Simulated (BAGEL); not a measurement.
# RI-MP2/6-31G(d) (density fitting with qzvpp-jkfit, spherical functions) run of C2H6OSi (SMILES [SiH3]C1CO1)

Aim: the energy change on altering one bond length of C2H6OSi at RI-MP2/6-31G* (density fitting with qzvpp-jkfit, spherical functions), from 2 runs. 

Program for the calculation: BAGEL 1.2.2.

5 further runs of the same task are left out: 3 that didn't finish, 2 set aside as unsound or not needed.

### 1 The structure to begin with

C2H6OSi: 10 atoms, total charge 0, spin state singlet. As SMILES, `[SiH3]C1CO1`. The shape is that of a PBE0-D4/def2-TZVP optimisation.

Bond lengths: Si1–C2 1.875 Å, C2–C3 1.468 Å, C2–O4 1.436 Å, C3–O4 1.409 Å, Si1–H5 1.488 Å, Si1–H6 1.486 Å, Si1–H7 1.485 Å, C2–H8 1.091 Å, C3–H9 1.088 Å, C3–H10 1.087 Å. Some angles: Si1–C2–C3 121.2°, Si1–C2–O4 115.4°, C3–C2–O4 58.0°, C2–C3–O4 59.8°, C2–O4–C3 62.1°, Si1–C2–H8 118.4°, C3–C2–H8 115.8°, O4–C2–H8 113.1°, C2–Si1–H5 109.6°, C2–Si1–H6 110.4°.

### 2 The energy at RI-MP2/6-31G(d) (density fitting with qzvpp-jkfit, spherical functions)

mp2.json

```json
{ "bagel" : [

{
  "title" : "molecule",
  "basis" : "6-31gs.json",
  "df_basis" : "qzvpp-jkfit",
  "angstrom" : true,
  "geometry" : [
    { "atom" : "Si", "xyz" : [      -0.130500,       1.411500,       0.175700 ] },
    { "atom" : "C", "xyz" : [      -0.524400,      -0.415500,       0.029200 ] },
    { "atom" : "C", "xyz" : [       0.516000,      -1.392000,      -0.315700 ] },
    { "atom" : "O", "xyz" : [       0.085300,      -1.258300,       1.018700 ] },
    { "atom" : "H", "xyz" : [      -0.545500,       2.111900,      -1.069700 ] },
    { "atom" : "H", "xyz" : [      -0.858700,       2.007400,       1.325300 ] },
    { "atom" : "H", "xyz" : [       1.333600,       1.561800,       0.374700 ] },
    { "atom" : "H", "xyz" : [      -1.547600,      -0.707500,      -0.211100 ] },
    { "atom" : "H", "xyz" : [       1.529800,      -1.052900,      -0.517400 ] },
    { "atom" : "H", "xyz" : [       0.225200,      -2.317400,      -0.806900 ] }
  ]
},

{
  "title" : "hf",
  "charge" : 0
},

{
  "title" : "mp2",
  "charge" : 0,
  "ncore" : 8
}

]}
```

The basis set 6-31G* is read from a file made from the Basis Set Exchange's data (not shown).

Launch:

```bash
BAGEL_NUM_THREADS=1 BAGEL mp2.json > mp2.out
```

The program printed:

```text
* using 1 threads per process

  ===============================================================
  ===============================================================

  *** Geometry ***

  { "atom" : "Si", "xyz" : [     -0.246609,      2.667348,      0.332025 ] },
  { "atom" : "C", "xyz" : [     -0.990972,     -0.785181,      0.055180 ] },
  { "atom" : "C", "xyz" : [      0.975099,     -2.630499,     -0.596587 ] },
  { "atom" : "O", "xyz" : [      0.161194,     -2.377842,      1.925064 ] },
  { "atom" : "H", "xyz" : [     -1.030846,      3.990913,     -2.021440 ] },
  { "atom" : "H", "xyz" : [     -1.622708,      3.793436,      2.504454 ] },
  { "atom" : "H", "xyz" : [      2.520139,      2.951374,      0.708080 ] },
  { "atom" : "H", "xyz" : [     -2.924540,     -1.336981,     -0.398921 ] },
  { "atom" : "H", "xyz" : [      2.890903,     -1.989693,     -0.977744 ] },
  { "atom" : "H", "xyz" : [      0.425566,     -4.379251,     -1.524820 ] },

  Number of auxiliary basis functions:      463

  Since a DF basis is specified, we compute 2- and 3-index integrals:
    o Being stored without compression. Storage requirement is 0.019 GB

  Number of basis functions:       72
  Number of electrons      :       40

    * METHOD: MOLECULE                             0.21

  *** RHF ***

  === Nuclear Repulsion ===
   162.3502064422

      * DIIS with orbital gradients will be used.

  === RHF iteration (6-31gs.json) ===
      0       -442.79126308          0.01856092           0.04
      1       -442.88703347          0.01215625           0.04
      2       -442.93713174          0.00212689           0.04
      3       -442.93924293          0.00045974           0.04
      4       -442.93932334          0.00010178           0.05
      5       -442.93933128          0.00002540           0.05
      6       -442.93933199          0.00000725           0.05
      7       -442.93933203          0.00000270           0.05
      8       -442.93933204          0.00000083           0.05
      9       -442.93933204          0.00000030           0.05
     10       -442.93933204          0.00000014           0.05
     11       -442.93933204          0.00000004           0.05
     12       -442.93933204          0.00000001           0.05
     13       -442.93933204          0.00000001           0.05
    * SCF iteration converged.

    * Permanent dipole moment:
           (    0.072243,    -0.089514,     0.847860) a.u.

    * METHOD: HF                                   0.86

  *** RHF ***

  === Nuclear Repulsion ===
   162.3502064422

      * DIIS with orbital gradients will be used.

  === RHF iteration (6-31gs.json) ===
      0       -442.93933204          0.00000000           0.05
    * SCF iteration converged.

    * Permanent dipole moment:
           (    0.072243,    -0.089514,     0.847860) a.u.

  === DF-MP2 calculation ===

    * freezing 8 orbitals
    * 3-index integral transformation done
    * assembly done

      MP2 correlation energy:   -0.5106370070      0.03

      MP2 total energy:       -443.4499690478

    * METHOD: MP2                                  0.15

  ===============================================================
```

It took 1.4 s on 1 thread of Arm Neoverse V2, shared host; peak memory 0.098 GiB.

### 3 The distorted shape at the same level

mp2.json

```json
{ "bagel" : [

{
  "title" : "molecule",
  "basis" : "6-31gs.json",
  "df_basis" : "qzvpp-jkfit",
  "angstrom" : "true",
  "geometry" : [
    { "atom" : "Si", "xyz" : [   -0.021279,    1.322122,    0.003274 ] },
    { "atom" : "C", "xyz" : [   -0.415179,   -0.504878,   -0.143226 ] },
    { "atom" : "C", "xyz" : [    0.625221,   -1.481378,   -0.488126 ] },
    { "atom" : "O", "xyz" : [    0.194521,   -1.347678,    0.846274 ] },
    { "atom" : "H", "xyz" : [   -0.436279,    2.022522,   -1.242126 ] },
    { "atom" : "H", "xyz" : [   -0.858700,    2.007400,    1.325300 ] },
    { "atom" : "H", "xyz" : [    1.442821,    1.472422,    0.202274 ] },
    { "atom" : "H", "xyz" : [   -1.438379,   -0.796878,   -0.383526 ] },
    { "atom" : "H", "xyz" : [    1.639021,   -1.142278,   -0.689826 ] },
    { "atom" : "H", "xyz" : [    0.334421,   -2.406778,   -0.979326 ] }
  ]
},
{ "title" : "hf" },
{ "title" : "mp2", "ncore" : 8 }

]}
```

The basis set 6-31G* is read from a file made from the Basis Set Exchange's data (not shown).

Launch:

```bash
BAGEL_NUM_THREADS=1 BAGEL mp2.json > mp2.out
```

The program printed:

```text
* using 1 threads per process

  ===============================================================
  ===============================================================

  *** Geometry ***

  { "atom" : "Si", "xyz" : [     -0.040211,      2.498448,      0.006187 ] },
  { "atom" : "C", "xyz" : [     -0.784575,     -0.954081,     -0.270658 ] },
  { "atom" : "C", "xyz" : [      1.181496,     -2.799399,     -0.922424 ] },
  { "atom" : "O", "xyz" : [      0.367591,     -2.546742,      1.599226 ] },
  { "atom" : "H", "xyz" : [     -0.824448,      3.822013,     -2.347278 ] },
  { "atom" : "H", "xyz" : [     -1.622708,      3.793436,      2.504454 ] },
  { "atom" : "H", "xyz" : [      2.726537,      2.782474,      0.382242 ] },
  { "atom" : "H", "xyz" : [     -2.718142,     -1.505881,     -0.724759 ] },
  { "atom" : "H", "xyz" : [      3.097301,     -2.158593,     -1.303582 ] },
  { "atom" : "H", "xyz" : [      0.631964,     -4.548151,     -1.850658 ] },

  Number of auxiliary basis functions:      463

  Since a DF basis is specified, we compute 2- and 3-index integrals:
    o Being stored without compression. Storage requirement is 0.019 GB

  Number of basis functions:       72
  Number of electrons      :       40

    * METHOD: MOLECULE                             0.19

  *** RHF ***

  === Nuclear Repulsion ===
   161.5019757064

      * DIIS with orbital gradients will be used.

  === RHF iteration (6-31gs.json) ===
      0       -442.77617801          0.01854190           0.06
      1       -442.87170956          0.01220867           0.05
      2       -442.92230427          0.00210523           0.05
      3       -442.92438724          0.00046045           0.05
      4       -442.92446788          0.00010141           0.05
      5       -442.92447563          0.00002576           0.05
      6       -442.92447635          0.00000747           0.05
      7       -442.92447640          0.00000272           0.05
      8       -442.92447641          0.00000084           0.05
      9       -442.92447641          0.00000030           0.05
     10       -442.92447641          0.00000014           0.05
     11       -442.92447641          0.00000004           0.05
     12       -442.92447641          0.00000001           0.05
     13       -442.92447641          0.00000001           0.05
    * SCF iteration converged.

    * Permanent dipole moment:
           (   -0.017968,     0.001858,     0.984048) a.u.

    * METHOD: HF                                   0.89

  *** RHF ***

  === Nuclear Repulsion ===
   161.5019757064

      * DIIS with orbital gradients will be used.

  === RHF iteration (6-31gs.json) ===
      0       -442.92447641          0.00000000           0.05
    * SCF iteration converged.

    * Permanent dipole moment:
           (   -0.017968,     0.001858,     0.984048) a.u.

  === DF-MP2 calculation ===

    * freezing 8 orbitals
    * 3-index integral transformation done
    * assembly done

      MP2 correlation energy:   -0.5124792508      0.02

      MP2 total energy:       -443.4369556570

    * METHOD: MP2                                  0.15

  ===============================================================
```

It took 1.4 s on 1 thread of Arm Neoverse V2, shared host; peak memory 0.098 GiB.

### 4 Summary of results

Level: RI-MP2/6-31G* (density fitting with qzvpp-jkfit, spherical functions), 8 core orbitals frozen.

| quantity | value |
| --- | --- |
| first shape: total energy | -443.44997 Eh |
| first shape: correlation energy (8 core orbitals frozen) | -510.6 mEh |
| distorted shape: total energy | -443.43696 Eh |
| distorted shape: correlation energy (8 core orbitals frozen) | -512.5 mEh |
| energy change with the Si1–H6 bond stretched from 1.486 to 1.708 Å | 0.354 eV |

With the Si1–H6 bond stretched from 1.486 to 1.708 Å the energy rises by 0.35 eV (34.2 kJ/mol). The first shape isn't relaxed at this level, so the change isn't measured from a minimum.
